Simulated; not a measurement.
# An O vacancy in rocksalt BaO, 63 atoms, charge 0

Wanted: path and barrier of the jump (PBEsol and HSE06).

Program: an electronic-structure code, PAW, plane waves. These are calculated values, not measurements.

## 1. Starting point

63 atoms (31 O, 32 Ba); a = 10.981 Å, b = 10.981 Å, c = 10.981 Å, α = 90.00°, β = 90.00°, γ = 90.00°. All atoms were shaken off their sites by about 0.02 Å along each axis. Defect site 1: (0.250, 0.500, 0.500).

Plan of the steps: (2) PBEsol relaxation at the single k point (¼, ¼, ¼), on 1 × NVIDIA GB200 with 8 threads of Arm Neoverse-V2; (3) HSE06 single point at the single k point (¼, ¼, ¼), on 1 × NVIDIA GB200 with 8 threads of Arm Neoverse-V2; (4) PBEsol band at the single k point (¼, ¼, ¼), on 1 × NVIDIA GB200 with 8 threads of Arm Neoverse-V2; (5) HSE06 single point at the single k point (¼, ¼, ¼), on 1 × NVIDIA GB200 with 8 threads of Arm Neoverse-V2.

## 2. Relaxing the atoms with PBEsol

File in.yaml:

```yaml
crystal:
  lattice:
    - [10.980756, 0.000000, 0.000000]
    - [0.000000, 10.980756, 0.000000]
    - [0.000000, 0.000000, 10.980756]
  atoms:
    - { symbol: O, position: [0.248940, 0.999109, 0.002835] }
    - { symbol: O, position: [0.249718, 0.997402, 0.502211] }
    - { symbol: O, position: [0.247104, 0.499664, 0.000392] }
    - { symbol: O, position: [0.751542, 0.001061, 0.002186] }
    - { symbol: O, position: [0.753046, 0.004242, 0.497457] }
    - { symbol: O, position: [0.747909, 0.499480, 0.999561] }
    - { symbol: O, position: [0.745846, 0.497753, 0.500039] }
    - { symbol: O, position: [0.998210, 0.252211, 0.999325] }
    - { symbol: O, position: [0.001307, 0.248563, 0.500887] }
    - { symbol: O, position: [0.999399, 0.748830, 0.996888] }
    - { symbol: O, position: [0.995533, 0.749312, 0.500048] }
    - { symbol: O, position: [0.502114, 0.250080, 0.999800] }
    - { symbol: O, position: [0.499625, 0.248329, 0.498962] }
    - { symbol: O, position: [0.500607, 0.751546, 0.000675] }
    - { symbol: O, position: [0.503635, 0.751633, 0.499392] }
    - { symbol: O, position: [0.003407, 0.003444, 0.247227] }
    - { symbol: O, position: [0.999751, 0.000435, 0.750024] }
    - { symbol: O, position: [0.002210, 0.502704, 0.252863] }
    - { symbol: O, position: [0.001541, 0.499097, 0.747789] }
    - { symbol: O, position: [0.502663, 0.999617, 0.251104] }
    - { symbol: O, position: [0.499498, 0.001928, 0.750740] }
    - { symbol: O, position: [0.501018, 0.496992, 0.248995] }
    - { symbol: O, position: [0.499007, 0.502787, 0.749098] }
    - { symbol: O, position: [0.249766, 0.248517, 0.252426] }
    - { symbol: O, position: [0.247619, 0.250498, 0.749958] }
    - { symbol: O, position: [0.251139, 0.752253, 0.249460] }
    - { symbol: O, position: [0.248172, 0.753123, 0.749990] }
    - { symbol: O, position: [0.746884, 0.252172, 0.248074] }
    - { symbol: O, position: [0.748638, 0.253103, 0.748993] }
    - { symbol: O, position: [0.751929, 0.748534, 0.250157] }
    - { symbol: O, position: [0.747394, 0.750702, 0.748836] }
    - { symbol: Ba, position: [0.000618, 0.999366, 0.998830] }
    - { symbol: Ba, position: [0.997261, 0.998337, 0.499182] }
    - { symbol: Ba, position: [0.998143, 0.500708, 0.999679] }
    - { symbol: Ba, position: [0.999001, 0.503900, 0.499897] }
    - { symbol: Ba, position: [0.496015, 0.000609, 0.998183] }
    - { symbol: Ba, position: [0.500024, 0.998443, 0.500880] }
    - { symbol: Ba, position: [0.498744, 0.499765, 0.001978] }
    - { symbol: Ba, position: [0.500848, 0.502160, 0.501741] }
    - { symbol: Ba, position: [0.250892, 0.247147, 0.999973] }
    - { symbol: Ba, position: [0.248647, 0.251255, 0.501526] }
    - { symbol: Ba, position: [0.250342, 0.748128, 0.999230] }
    - { symbol: Ba, position: [0.251197, 0.750129, 0.501152] }
    - { symbol: Ba, position: [0.748054, 0.251029, 0.998279] }
    - { symbol: Ba, position: [0.749943, 0.250570, 0.498101] }
    - { symbol: Ba, position: [0.751843, 0.750808, 0.001968] }
    - { symbol: Ba, position: [0.750082, 0.753751, 0.498319] }
    - { symbol: Ba, position: [0.253256, 0.998913, 0.250083] }
    - { symbol: Ba, position: [0.251700, 0.001466, 0.751942] }
    - { symbol: Ba, position: [0.248222, 0.501512, 0.249394] }
    - { symbol: Ba, position: [0.247975, 0.500910, 0.751698] }
    - { symbol: Ba, position: [0.749714, 0.999765, 0.247993] }
    - { symbol: Ba, position: [0.752766, 0.001123, 0.748120] }
    - { symbol: Ba, position: [0.752279, 0.498547, 0.249175] }
    - { symbol: Ba, position: [0.749593, 0.500879, 0.750949] }
    - { symbol: Ba, position: [0.996776, 0.250142, 0.251803] }
    - { symbol: Ba, position: [0.000115, 0.250736, 0.748401] }
    - { symbol: Ba, position: [0.999941, 0.751521, 0.247189] }
    - { symbol: Ba, position: [0.999445, 0.753071, 0.750401] }
    - { symbol: Ba, position: [0.497979, 0.248654, 0.251607] }
    - { symbol: Ba, position: [0.500825, 0.250358, 0.749695] }
    - { symbol: Ba, position: [0.499721, 0.749473, 0.250592] }
    - { symbol: Ba, position: [0.498331, 0.749183, 0.752996] }
  symmetry: { detect: false }
kpoints:
  mp_grid: { grid: [1, 1, 1], shift: [0.25, 0.25, 0.25] }
hamiltonian:
  xc: pbesol
scf:
  occupations: { method: fermi_dirac, width: 0.01 }
relax:
  f_tol: 0.03
  max_steps: 80
  escape_saddle: false
  adjacent_minimum: "off"
output:
  forces: true
  eigenvalues: true
  populations: true
```

Launch:

```bash
dft run in.yaml --threads 8 --pin off --max-ram 118750MiB --runs-dir r --events-out ev --progress --plain --backend cuda --devices 0, --max-vram 170GiB
```

The log of this run was not kept. Its report gave:

| item | value |
| --- | --- |
| plane waves | 25725 |
| k points | 1 |
| bands | 316 |
| electrons | 506 |
| SCF iterations of the last step | 9 |
| free energy (eV) | -205070.6111 |
| E at zero smearing (eV) | -205070.6100 |
| Fermi energy (eV) | 10.967 |
| largest force (eV/Å) | 0.028 on atom 43 |

It took 5 s on 1 × NVIDIA GB200 with 8 threads of Arm Neoverse-V2, shared host; peak host memory 1.9 GiB.

Step by step:

| accepted step | energy change (eV) | largest force component (eV/Å) | SCF cycles |
| --- | --- | --- | --- |
| 1 | 0.000 | 0.764 | 11 |
| 2 | -0.136 | 0.625 | 14 |
| 3 | -0.410 | 0.116 | 10 |
| 4 | -0.421 | 0.060 | 9 |
| 5 | -0.425 | 0.053 | 8 |
| 6 | -0.428 | 0.022 | 9 |

Largest shifts, less the median shift:

| atom | shift (Å) | dx | dy | dz |
| --- | --- | --- | --- | --- |
| Ba41 | 0.171 | 0.079 | -0.151 | 0.014 |
| Ba50 | 0.145 | 0.057 | 0.022 | -0.131 |
| Ba43 | 0.138 | -0.018 | 0.125 | -0.056 |
| Ba35 | 0.137 | -0.131 | 0.021 | 0.033 |
| Ba39 | 0.132 | 0.116 | -0.026 | -0.057 |
| Ba51 | 0.116 | -0.008 | -0.044 | 0.107 |
| O5 | 0.116 | -0.069 | -0.082 | 0.043 |
| Ba56 | 0.098 | 0.081 | 0.045 | 0.032 |

Neighbours of the vacant site, before and after:

| atom | before (Å) | after (Å) | own shift (Å) |
| --- | --- | --- | --- |
| Ba39 | 2.755 | 2.865 | 0.125 |
| Ba43 | 2.747 | 2.873 | 0.138 |
| Ba51 | 2.764 | 2.877 | 0.121 |
| Ba50 | 2.752 | 2.877 | 0.138 |
| Ba41 | 2.731 | 2.882 | 0.168 |
| Ba35 | 2.756 | 2.893 | 0.143 |

At the single k point (¼, ¼, ¼) the filled levels end at 10.920 eV and the empty ones begin at 11.017 eV, a spacing of 0.10 eV.

## 3. HSE06 on the final geometry

File in.yaml:

```yaml
crystal:
  lattice:
    - [10.980756, 0.000000, 0.000000]
    - [0.000000, 10.980756, 0.000000]
    - [0.000000, 0.000000, 10.980756]
  atoms:
    - { symbol: O, position: [0.248195, 0.999821, 0.001270] }
    - { symbol: O, position: [0.243323, 0.999107, 0.501848] }
    - { symbol: O, position: [0.248846, 0.500297, 0.000605] }
    - { symbol: O, position: [0.748265, 0.999008, 0.001437] }
    - { symbol: O, position: [0.746270, 0.996903, 0.501902] }
    - { symbol: O, position: [0.748775, 0.499035, 0.000728] }
    - { symbol: O, position: [0.748105, 0.493738, 0.500734] }
    - { symbol: O, position: [0.000841, 0.251420, 0.000108] }
    - { symbol: O, position: [0.997048, 0.248391, 0.501894] }
    - { symbol: O, position: [0.000914, 0.750306, 0.998702] }
    - { symbol: O, position: [0.003025, 0.747553, 0.498650] }
    - { symbol: O, position: [0.499719, 0.251389, 0.998665] }
    - { symbol: O, position: [0.496393, 0.253470, 0.498779] }
    - { symbol: O, position: [0.500142, 0.750557, 0.997020] }
    - { symbol: O, position: [0.501349, 0.751748, 0.495935] }
    - { symbol: O, position: [0.999617, 0.003306, 0.250116] }
    - { symbol: O, position: [0.999523, 0.001371, 0.750337] }
    - { symbol: O, position: [0.996826, 0.505134, 0.247864] }
    - { symbol: O, position: [0.002083, 0.501989, 0.746954] }
    - { symbol: O, position: [0.498833, 0.001439, 0.251141] }
    - { symbol: O, position: [0.498623, 0.999824, 0.749661] }
    - { symbol: O, position: [0.495967, 0.502121, 0.253017] }
    - { symbol: O, position: [0.499859, 0.499083, 0.751294] }
    - { symbol: O, position: [0.254478, 0.247450, 0.247026] }
    - { symbol: O, position: [0.251663, 0.252828, 0.746407] }
    - { symbol: O, position: [0.251633, 0.746650, 0.253125] }
    - { symbol: O, position: [0.248823, 0.750689, 0.751374] }
    - { symbol: O, position: [0.752800, 0.250382, 0.249830] }
    - { symbol: O, position: [0.750862, 0.250502, 0.750043] }
    - { symbol: O, position: [0.750941, 0.749612, 0.251048] }
    - { symbol: O, position: [0.749590, 0.749366, 0.749503] }
    - { symbol: Ba, position: [0.998909, 0.002094, 0.001039] }
    - { symbol: Ba, position: [0.997470, 0.001036, 0.499720] }
    - { symbol: Ba, position: [0.996924, 0.500181, 0.000590] }
    - { symbol: Ba, position: [0.986604, 0.505964, 0.503423] }
    - { symbol: Ba, position: [0.501401, 0.000027, 0.999108] }
    - { symbol: Ba, position: [0.503329, 0.999584, 0.499978] }
    - { symbol: Ba, position: [0.502808, 0.500474, 0.999353] }
    - { symbol: Ba, position: [0.510934, 0.499914, 0.497070] }
    - { symbol: Ba, position: [0.249423, 0.247537, 0.000691] }
    - { symbol: Ba, position: [0.255367, 0.237602, 0.503340] }
    - { symbol: Ba, position: [0.249792, 0.753339, 0.999341] }
    - { symbol: Ba, position: [0.249083, 0.761648, 0.496569] }
    - { symbol: Ba, position: [0.751355, 0.249341, 0.001047] }
    - { symbol: Ba, position: [0.750177, 0.248056, 0.499668] }
    - { symbol: Ba, position: [0.749406, 0.751982, 0.999026] }
    - { symbol: Ba, position: [0.748943, 0.754009, 0.499948] }
    - { symbol: Ba, position: [0.249478, 0.001391, 0.246879] }
    - { symbol: Ba, position: [0.249713, 0.999856, 0.752399] }
    - { symbol: Ba, position: [0.253006, 0.503659, 0.238007] }
    - { symbol: Ba, position: [0.246762, 0.496986, 0.761957] }
    - { symbol: Ba, position: [0.751243, 0.001959, 0.248400] }
    - { symbol: Ba, position: [0.749347, 0.999868, 0.750845] }
    - { symbol: Ba, position: [0.750584, 0.500077, 0.246898] }
    - { symbol: Ba, position: [0.749144, 0.500293, 0.752594] }
    - { symbol: Ba, position: [0.003690, 0.254370, 0.255299] }
    - { symbol: Ba, position: [0.998948, 0.249709, 0.748579] }
    - { symbol: Ba, position: [0.999187, 0.750417, 0.249465] }
    - { symbol: Ba, position: [0.000430, 0.751694, 0.751097] }
    - { symbol: Ba, position: [0.499693, 0.250003, 0.249549] }
    - { symbol: Ba, position: [0.501171, 0.250737, 0.751180] }
    - { symbol: Ba, position: [0.501057, 0.751633, 0.249334] }
    - { symbol: Ba, position: [0.496752, 0.747551, 0.747938] }
  symmetry: { detect: false }
kpoints:
  mp_grid: { grid: [1, 1, 1], shift: [0.25, 0.25, 0.25] }
hamiltonian:
  xc: hse06
scf:
  occupations: { method: fermi_dirac, width: 0.01 }
output:
  forces: true
  eigenvalues: true
  populations: true
  eigenstates: { kpoints: [[0.25, 0.25, 0.25]], e_range: [-6.0, 6.0], localisation: true }
```

Launch:

```bash
dft run in.yaml --threads 8 --pin off --max-ram 118750MiB --runs-dir r --events-out ev --progress --plain --backend cuda --devices 0, --max-vram 170GiB
```

Only the run's report was kept, not its log:

| item | value |
| --- | --- |
| plane waves | 25725 |
| k points | 1 |
| bands | 316 |
| electrons | 506 |
| SCF iterations | 30 |
| outer exchange loops | 2 |
| free energy (eV) | -208200.5033 |
| E at zero smearing (eV) | -208200.5033 |
| Fermi energy (eV) | 11.465 |
| largest force (eV/Å) | 0.267 on atom 35 |

Wall time 24 s (1 × NVIDIA GB200 with 8 threads of Arm Neoverse-V2, shared host); peak host memory 4 GiB.

At the single k point (¼, ¼, ¼) the filled levels end at 11.309 eV and the empty ones begin at 11.626 eV, a spacing of 0.32 eV.

The states next to the gap (eigenstates.tsv), from the top filled level:

| level (eV) | spin | filling | atoms sharing it | main element | its share | largest atom |
| --- | --- | --- | --- | --- | --- | --- |
| 0.00 | both | 2.00 | 11.7 | Ba | 0.82 | Ba35 (0.12) |
| 0.32 | both | 0.00 | 57.9 | Ba | 0.64 | – |
| 0.32 | both | 0.00 | 57.8 | Ba | 0.65 | – |
| 0.34 | both | 0.00 | 51.0 | Ba | 0.68 | – |
| 0.79 | both | 0.00 | 56.8 | Ba | 0.65 | – |
| 0.80 | both | 0.00 | 56.7 | Ba | 0.65 | – |
| 0.83 | both | 0.00 | 56.7 | Ba | 0.65 | – |


[end of part 1 of 2]
